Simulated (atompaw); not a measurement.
**Ni: generating and testing a PAW (atompaw) potential**

Aim: build the potential from the settings below, then test how well it stands in for the atom: scattering, ghost states and the plane-wave cutoff that it needs.

Method: atompaw 4.2.0.5, PBE, scalar-relativistic.

**1. The atom and the settings**

Typed settings, in words:

```json
{
 "element": "nickel (Ni, Z = 28)",
 "type": "PAW",
 "frozen core": "[Ne]",
 "valence charge": "18",
 "reference configuration": "3s2 3p6 3d8 4s1.75 4p0.25",
 "partial waves": "3s (bound): rc 0.95 bohr; 4s (bound): rc 1.65 bohr; 3p (bound): rc 0.80 bohr; 4p (bound): rc 1.65 bohr; 3d (bound): rc 1.15 bohr; 3d channel at 0.85 Ry: rc 1.15 bohr",
 "local potential": "troulliermartins scheme with l = 3 at -0.5 Ry, radius 1.15 bohr",
 "core correction": "smooth core density matched at 1.30 bohr",
 "augmentation charge": "sinc compensation charge, radius 1.45 bohr; PAW radius 1.65 bohr; waves and projectors: custom polynom vanderbiltortho"
}
```

**2. Generating the potential**

The input, Ni.input:

```
Ni 28
GGA-PBE scalarrelativistic loggrid 1500 logderivrange -10 5 376
4 4 3 0 0 0
4 0 1.75
4 1 0.25
3 2 8
0 0 0
c
c
v
v
c
v
v
v
2
1.65 1.45 1.15 1.30
n
n
y
0.85
n
custom polynom vanderbiltortho sinc
3 -0.5 troulliermartins
0.95
1.65
0.80
1.65
1.15
1.15
PWSCFOUT
UPFDX 0.0125d0 UPFXMIN -7.d0 UPFZMESH 28.d0
END
```

Started as:

```console
$ atompaw < Ni.input > Ni.log
```

What the program wrote to the file Ni (summary file):

```text
 Completed calculations for Ni (AE)

 Exchange-correlation type: GGA, Perdew-Burke-Ernzerhof

 Radial integration grid is logarithmic 
 r0 =   2.9784097E-04 h =   8.3395472E-03   n =      1500 rmax =   8.0000000E+01

 Scalar relativistic calculation

 AEatom converged in  44 iterations
   nz     =  28.00
   delta  =       1.902009885551E-17

 All Electron Orbital energies:         
  n  l      occupancy      energy
  1  0      2.0000000E+00 -6.0362586E+02
  2  0      2.0000000E+00 -7.2201081E+01
  3  0      2.0000000E+00 -8.2023426E+00
  4  0      1.7500000E+00 -4.4035847E-01
  2  1      6.0000000E+00 -6.2120943E+01
  3  1      6.0000000E+00 -5.2866781E+00
  4  1      2.5000000E-01 -1.0922197E-01
  3  2      8.0000000E+00 -6.9107153E-01

 Total energy
   Total                    :    -3040.99246689265283

 ---
 Completed calculations for Ni (SC)

 Exchange-correlation type: GGA, Perdew-Burke-Ernzerhof

 Radial integration grid is logarithmic 
 r0 =   2.9784097E-04 h =   8.3395472E-03   n =      1500 rmax =   8.0000000E+01

 Scalar relativistic calculation

 SCatom converged in   1 iterations
   nz     =  28.00
   delta  =       1.343279738141E-18

 Valence Electron Orbital energies:         
  n  l      occupancy      energy
   3  0      2.0000000E+00 -8.2023426E+00
   4  0      1.7500000E+00 -4.4035847E-01
   3  1      6.0000000E+00 -5.2866781E+00
   4  1      2.5000000E-01 -1.0922197E-01
   3  2      8.0000000E+00 -6.9107153E-01

 Total energy
   Total                    :    -3040.99246689269557
   Valence                  :     -428.56010981835266

 PAW parameters: 
       lmax =            2
         rc =    1.6552648040048541     
        irc =         1035
   rc_shape =    1.4605948924019880     
    rc_vloc =    1.1563666091394360     
    rc_core =    1.3104968619043229     
   Vloc: Norm-conserving Troullier-Martins with l= 3;e=  -5.0000E-01
   Projector type: polynomial pseudization + Vanderbilt ortho.
   Sinc^2 compensation charge shape zeroed at   1.4606E+00

 Number of basis functions     6
 No.   n  nodes  l      Energy         Cp coeff         Occ
  1    3    2    0   -0.8202343E+01  0.1058303E+00  0.2000000E+01
  2    4    3    0   -0.4403585E+00  0.6325994E+01  0.1750000E+01
  3    3    1    1   -0.5286678E+01  0.4133312E+00  0.6000000E+01
  4    4    2    1   -0.1092220E+00  0.2919345E+02  0.2500000E+00
  5    3    0    2   -0.6910715E+00 -0.5585320E+02  0.8000000E+01
  6  999    1    2    0.8500000E+00 -0.1409842E+02  0.0000000E+00

 Eigenvalues of overlap operator (in the basis of projectors):
    1        4.79101737E-01
    2        5.36547560E-01
    3        1.02544345E+00
    4        1.65305219E+02
    5        2.47284120E+03
    6        4.83917938E+03

 Orbital leakage outside PAW augmentation regions
   orb  is_core?  %out_of_sphere
   1 0    T           0.00
   2 0    T           0.00
   3 0    F           0.66
   4 0    F          87.42
   2 1    T           0.00
   3 1    F           1.57
   4 1    F          96.71
   3 2    F          12.46

 Summary of PAW energies
   Total valence energy     :   -428.55998846822388
   Smooth energy            :     24.68614468744402
   One center               :   -453.24613315566791
   Smooth kinetic           :    124.57516698485227
   Vloc energy              :    -86.67417018215028
   Smooth exch-corr         :    -27.62247124215737
   One-center xc            :    -98.79789958671364
```

It took 4.1 s on 1 thread of AMD EPYC 9R45, shared host.

Partial waves on a coarse radial grid (AE all-electron, PS pseudo):

```
r (bohr)    4s AE    4s PS    4p AE    4p PS
   0.063  -0.0220  -0.0246   0.0637  -0.0007
   0.127   0.1415  -0.0484   0.0995  -0.0029
   0.190   0.1587  -0.0694   0.0720  -0.0062
   0.254   0.0715  -0.0872   0.0117  -0.0104
   0.317  -0.0472  -0.1003  -0.0523  -0.0151
   0.381  -0.1558  -0.1081  -0.1067  -0.0198
   0.444  -0.2312  -0.1098  -0.1440  -0.0238
   0.508  -0.2709  -0.1050  -0.1645  -0.0267
   0.571  -0.2769  -0.0936  -0.1693  -0.0279
   0.635  -0.2559  -0.0752  -0.1617  -0.0268
   0.698  -0.2153  -0.0507  -0.1446  -0.0231
   0.762  -0.1605  -0.0195  -0.1203  -0.0163
   0.825  -0.0982   0.0165  -0.0917  -0.0064
   0.888  -0.0318   0.0572  -0.0603   0.0068
   0.952   0.0369   0.1023  -0.0267   0.0235
   1.015   0.1035   0.1493   0.0070   0.0428
   1.079   0.1685   0.1986   0.0411   0.0651
   1.142   0.2290   0.2476   0.0740   0.0892
   1.206   0.2862   0.2967   0.1064   0.1152
   1.269   0.3380   0.3433   0.1371   0.1417
   1.333   0.3859   0.3882   0.1669   0.1689
   1.396   0.4283   0.4291   0.1947   0.1954
   1.460   0.4668   0.4670   0.2213   0.2215
   1.523   0.5003   0.5003   0.2461   0.2461
   1.587   0.5301   0.5301   0.2696   0.2696
   1.650   0.5555   0.5555   0.2914   0.2914
```

**3. Does it scatter like the atom?**

Taken from the files of the generation run. The phase is arctan(r·u′/u) with u = r·R, unwrapped, with energies in Ry. A pole is an energy at which the radial function vanishes at the test radius. The pseudo phase is shifted by a multiple of π to meet the all-electron one at the reference energy. Levels narrower than the energy grid can be missing from the poles. The last column is the largest difference on the grid between −1 and +1 Ry.

| channel | radius (bohr) | reference (Ry) | poles AE | poles PS | window around the reference with phases within 0.05 rad (Ry) | largest difference near zero (rad) |
| --- | --- | --- | --- | --- | --- | --- |
| s | 1.66 | -0.44 | -8.02 | -8.02 | the whole range | 0.006 |
| p | 1.66 | -0.11 | -5.00 | -5.00 | below 2.6 | 0.001 |
| d | 1.66 | -0.69 | -0.01 | -0.01 | the whole range | 0.000 |

Phases (rad) along the scan:

```
E (Ry)    s AE    s PS    p AE    p PS
-10.00   1.325   1.324   1.358   1.357
 -9.52   1.300   1.299   1.350   1.349
 -9.04   1.248   1.247   1.341   1.340
 -8.56   0.990   0.987   1.330   1.329
 -8.08  -1.527  -1.527   1.316   1.315
 -7.60  -1.702  -1.703   1.298   1.297
 -7.12  -1.750  -1.750   1.273   1.272
 -6.64  -1.776  -1.777   1.231   1.230
 -6.16  -1.796  -1.797   1.138   1.136
 -5.68  -1.815  -1.816   0.659   0.655
 -5.20  -1.833  -1.834  -1.417  -1.417
 -4.72  -1.851  -1.852  -1.663  -1.663
 -4.24  -1.872  -1.873  -1.736  -1.737
 -3.76  -1.895  -1.896  -1.778  -1.779
 -3.28  -1.922  -1.923  -1.810  -1.810
 -2.80  -1.954  -1.955  -1.838  -1.839
 -2.32  -1.994  -1.995  -1.866  -1.867
 -1.84  -2.044  -2.044  -1.897  -1.898
 -1.36  -2.109  -2.109  -1.932  -1.932
 -0.88  -2.198  -2.198  -1.973  -1.973
 -0.40  -2.324  -2.324  -2.024  -2.024
  0.08  -2.509  -2.510  -2.090  -2.090
  0.56  -2.787  -2.790  -2.179  -2.180
  1.04  -3.164  -3.175  -2.305  -2.307
  1.52  -3.569  -3.588  -2.490  -2.498
  2.00  -3.894  -3.917  -2.767  -2.788
  2.48  -4.117  -4.142  -3.148  -3.190
  2.96  -4.266  -4.292  -3.557  -3.616
  3.44  -4.370  -4.396  -3.885  -3.946
  3.92  -4.445  -4.473  -4.110  -4.167
  4.40  -4.502  -4.531  -4.261  -4.314
  4.88  -4.546  -4.578  -4.365  -4.415
```

**4. Plane-wave convergence, by spherical Bessel functions**

This step uses the generator's waves and projectors in a separate script. Basis: spherical Bessel functions vanishing at 20 bohr, q² up to the cutoff; potential fixed at the reference.

All-electron valence levels (Ry): 3s -8.2023, 4s -0.4404, 3p -5.2867, 4p -0.1092, 3d -0.6911. The lowest levels of each channel (Ry) by cutoff; the last column sums, over occupied levels, occupation times the distance from the level at 400 Ry. A positive value at high cutoff is not a bound level.

```
cutoff (Ry)     s #1     s #2     p #1     p #2     d #1    f #1  Σ f·Δε (mRy)
          8  -3.9028  -0.3330  -0.1042   0.0335   0.0455  0.0984       45775.1
         15  -7.1485  -0.4344  -0.1096   0.0323   0.0451  0.0984       39070.2
         25  -8.1138  -0.4401  -1.5647  -0.1090   0.0436  0.0984       28386.6
         35  -8.1967  -0.4403  -4.4998  -0.1091  -0.1416  0.0984        9128.4
         50  -8.2010  -0.4404  -5.1521  -0.1092  -0.6240  0.0984        1347.0
         70  -8.2019  -0.4404  -5.2736  -0.1092  -0.6874  0.0984         108.9
        100  -8.2023  -0.4404  -5.2860  -0.1092  -0.6890  0.0984          20.7
        120  -8.2023  -0.4404  -5.2861  -0.1092  -0.6905  0.0984           8.4
        180  -8.2023  -0.4404  -5.2866  -0.1092  -0.6910  0.0984           1.1
        200  -8.2023  -0.4404  -5.2867  -0.1092  -0.6910  0.0984           0.4
        260  -8.2023  -0.4404  -5.2867  -0.1092  -0.6911  0.0984           0.2
        400  -8.2023  -0.4404  -5.2867  -0.1092  -0.6911  0.0984           0.0
```

The sum stays within 10 mRy from 120 Ry and within 1 mRy from 200 Ry. The sum leaves out empty levels, which can need more. Ghost test: no level below the all-electron spectrum of its channel (s, p, d, f tested).

**5. Results**

| quantity | value |
| --- | --- |
| cutoffs for 10 and 1 mRy, occupied levels | 120 Ry and 200 Ry |
| bound ghosts | none found |
| largest phase difference near zero energy, channels read | 0.006 rad |
| lowest eigenvalue of the overlap (Bessel basis) | 0.497 (p) |
| share of valence orbitals outside the PAW sphere | 3s 1 %, 4s 87 %, 3p 2 %, 4p 97 %, 3d 12 % |
| UPF file | written |

It counts as hard, with 120 Ry needed at the looser tolerance. It is free of bound ghosts as far as tested. Near zero energy the phases of the channels with partial waves agree within 0.006 rad. These are tests on the free atom; a crystal test is still owed.
